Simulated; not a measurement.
# One shape, several levels: CaO (Calcium monoxide)

Wanted: a comparison of 6 runs (BLYP/STO-3G, UPBE0/STO-3G, revPBE/STO-3G, BCCD(T)/STO-3G, CCSDT(Q)/STO-3G, CCSD(T)/STO-3G) of CaO (Calcium monoxide). 

Program for the calculation: unnamed code.

45 further runs of the same task are left out: 7 that didn't finish, 38 set aside as unsound or not needed.

## Step 1: Starting point

CaO has 2 atoms, charge 0, and is taken as a singlet. As SMILES, `[O]=[Ca]`. The Ca2–O1 distance was set to 2.768 Å, away from the relaxed value.

Bond lengths: O1–Ca2 2.768 Å.

## Step 2: The energy at BLYP/STO-3G (run 1)

File molecule.yaml:

```yaml
crystal:
  periodic: [false, false, false]
  atoms:
    - {symbol: O, position_ang: [0.000000, 0.000000, -0.922820]}
    - {symbol: Ca, position_ang: [0.000000, 0.000000, 1.845680]}
basis:
  gaussian: {orbitals: STO-3G}
total_charge: 0
hamiltonian: {xc: {name: BLYP}}
accuracy: high
```

On the command line:

```sh
dft run molecule.yaml --threads 1 --pin off --max-ram 2610MiB --events-out events.jsonl --progress --plain --runs-dir runs
```

The log of the run:

```text
Warning: RAYON_NUM_THREADS=1 ignored (pool sized by the plan → 1); use --threads N
Functional definition: BLYP
  name "BLYP"
  parameter beta = 0.0042
  parameter a = 0.04918
  parameter b = 0.132
  parameter c = 0.2533
  parameter d = 0.349
  exchange = b88_x(beta = beta)
  correlation = lyp_c(a = a, b = b, c = c, d = d)
346 factors; integrals over basis functions are off by at most 1.8e-7 eV
mean field evaluation 1: about -20247.1728 eV, gradient 4.5e1 eV
mean field evaluation 2: about -19958.4700 eV, gradient 2.0e2 eV
mean field evaluation 4: about -20233.1641 eV, gradient 3.6e1 eV
mean field evaluation 8: about -20263.2890 eV, gradient 5.9e-2 eV
mean field evaluation 16: about -20263.3858 eV, gradient 2.1e-2 eV
mean field evaluation 32: about -20263.2790 eV, gradient 5.1e-6 eV
mean field evaluation 64: about -20263.2566 eV, gradient 4.1e0 eV
mean field evaluation 96: about -20262.8128 eV, gradient 9.4e0 eV
mean field -20263.38575549 eV, -744.6656914982 hartree, gradient 9.9e-9 eV, S^2 0.000000; 12 other end points of the search recorded, 0 dependent functions left out
reference -20263.38578835 eV, -744.6656927057 hartree; 14, 14 occupied and 4, 4 virtual orbitals, 346 factors
Total energy: -20263.38578835 eV, -744.6656927057 hartree
```

Wall time 4.5 s (1 thread of Arm Neoverse V1, shared host); peak memory 0.092 GiB.

## Step 3: A single-point energy at UPBE0/STO-3G (run 2)

File run.yaml:

```yaml
crystal:
  periodic: [false, false, false]
  atoms:
    - {symbol: O, position_ang: [0.000000, 0.000000, -0.922820]}
    - {symbol: Ca, position_ang: [0.000000, 0.000000, 1.845680]}
basis:
  gaussian:
    orbitals: STO-3G
magnetization:
  spin_polarized: true
  initial_magnetization: 0
hamiltonian:
  xc: {name: PBE0}
accuracy: high
```

On the command line:

```sh
dft run run.yaml --threads 1 --pin off --max-ram 2610MiB --events-out events.jsonl --progress --plain --runs-dir runs
```

The log of the run, cut to the lines that bear on the results:

```text
Warning: RAYON_NUM_THREADS=1 ignored (pool sized by the plan → 1); use --threads N
Functional definition: PBE0
  name "PBE0"
[...]
346 factors; integrals over basis functions are off by at most 1.8e-7 eV
[...]
mean field -20259.67958295 eV, -744.5294921692 hartree, gradient 7.0e-9 eV, S^2 1.037717; 6 other end points of the search recorded, 0 dependent functions left out
reference -20259.67958448 eV, -744.5294922256 hartree; 14, 14 occupied and 4, 4 virtual orbitals, 346 factors
Total energy: -20259.67958448 eV, -744.5294922256 hartree
```

Run time: 6.9 s. Hardware: 1 thread of Arm Neoverse V1, shared host; peak memory 0.12 GiB.

Runs 3 to 4 aren't shown in full; the table further down has their settings and results.

## Step 4: A single-point energy at CCSDT(Q)/STO-3G (run 5)

File in.yaml:

```yaml
crystal:
  periodic: [false, false, false]
  atoms:
    - symbol: O
      position_ang: [0.000000, 0.000000, -0.922820]
    - symbol: Ca
      position_ang: [0.000000, 0.000000, 1.845680]
basis:
  gaussian: {orbitals: STO-3G}
correlation: {method: ccsdt_q, frozen_orbitals: {Ca: 5, O: 1}}
accuracy: high
scf: {omitted_lower_state_checks: [cluster_reference, increment]}
```

On the command line:

```sh
dft run in.yaml --threads 1 --pin off --max-ram 2610MiB --events-out events.jsonl --progress --plain --runs-dir runs
```

The log of the run:

```text
Warning: RAYON_NUM_THREADS=1 ignored (pool sized by the plan → 1); use --threads N
[... 15 lines left out ...]
6 core orbitals not correlated: weight in the atoms' cores, before any rotation towards them, 1.000 or more for the frozen orbitals, at most 0.000 for the correlated occupied ones
[... 56 lines left out ...]
Total energy: -20238.55157505 eV, -743.7530522000 hartree
Checks for a lower state left out: cluster_reference, increment
```

Wall time 0.91 s (1 thread of Arm Neoverse V1, shared host).

## Step 5: The energy at CCSD(T)/STO-3G (run 6)

run.yaml, as its differences from that of step 3:

```diff
@@ -8,7 +8,7 @@
     orbitals: STO-3G
-magnetization:
-  spin_polarized: true
-  initial_magnetization: 0
-hamiltonian:
-  xc: {name: PBE0}
+correlation:
+  method: ccsd_t
+  frozen_orbitals: {Ca: 5, O: 1}
 accuracy: high
+scf:
+  omitted_lower_state_checks: [cluster_reference, increment]
```

On the command line:

```sh
dft run run.yaml --threads 1 --pin off --max-ram 2610MiB --events-out events.jsonl --progress --plain --runs-dir runs
```

The log of the run:

```text
Warning: RAYON_NUM_THREADS=1 ignored (pool sized by the plan → 1); use --threads N
[... 15 lines left out ...]
6 core orbitals not correlated: weight in the atoms' cores, before any rotation towards them, 1.000 or more for the frozen orbitals, at most 0.000 for the correlated occupied ones
[... 54 lines left out ...]
Total energy: -20238.48348656 eV, -743.7505499941 hartree
Checks for a lower state left out: cluster_reference, increment
```

Run time: 0.34 s. Hardware: 1 thread of Arm Neoverse V1, shared host.

## Step 6: Overview of the runs

| run | level | frozen core orbitals | energy (Eh) | wall time |
| --- | --- | --- | --- | --- |
| 1 | BLYP/STO-3G | – | -744.665693 | 4.5 s |
| 2 | UPBE0/STO-3G | – | -744.529492 | 6.9 s |
| 3 | revPBE/STO-3G | – | -744.594397 | 4.2 s |
| 4 | BCCD(T)/STO-3G | 6 | -743.737135 | 0.4 s |
| 5 | CCSDT(Q)/STO-3G | 6 | -743.753052 | 0.91 s |
| 6 | CCSD(T)/STO-3G | 6 | -743.750550 | 0.34 s |

## Step 7: What came out

| quantity | value |
| --- | --- |
| run 6: total energy | -743.75055 Eh |
| run 6: correlation energy (6 core orbitals frozen) | -95.0 mEh |
| run 6: (T) correction | -1.79 mEh |
| run 6: T1 diagnostic | 0.071 |

What this shows: Totals of different functionals can't be ranked against each other. In run 6 the T1 diagnostic is large, so a single reference may not serve. In runs 4, 5, 6 the log says that unrestricted orbitals would lower the reference, so the values rest on an unstable closed-shell determinant (other closed-shell runs at this shape may share the fault). In runs 1, 2, 3, 4, 5, 6 the basis is minimal, so the values are rough. Spin contamination of the reference: run 2 ⟨S²⟩ = 1.04. Where it is this large, the reference is a mixture of spin states, and values that rest on it are in doubt. All runs together took 17 s, the longest 6.9 s.
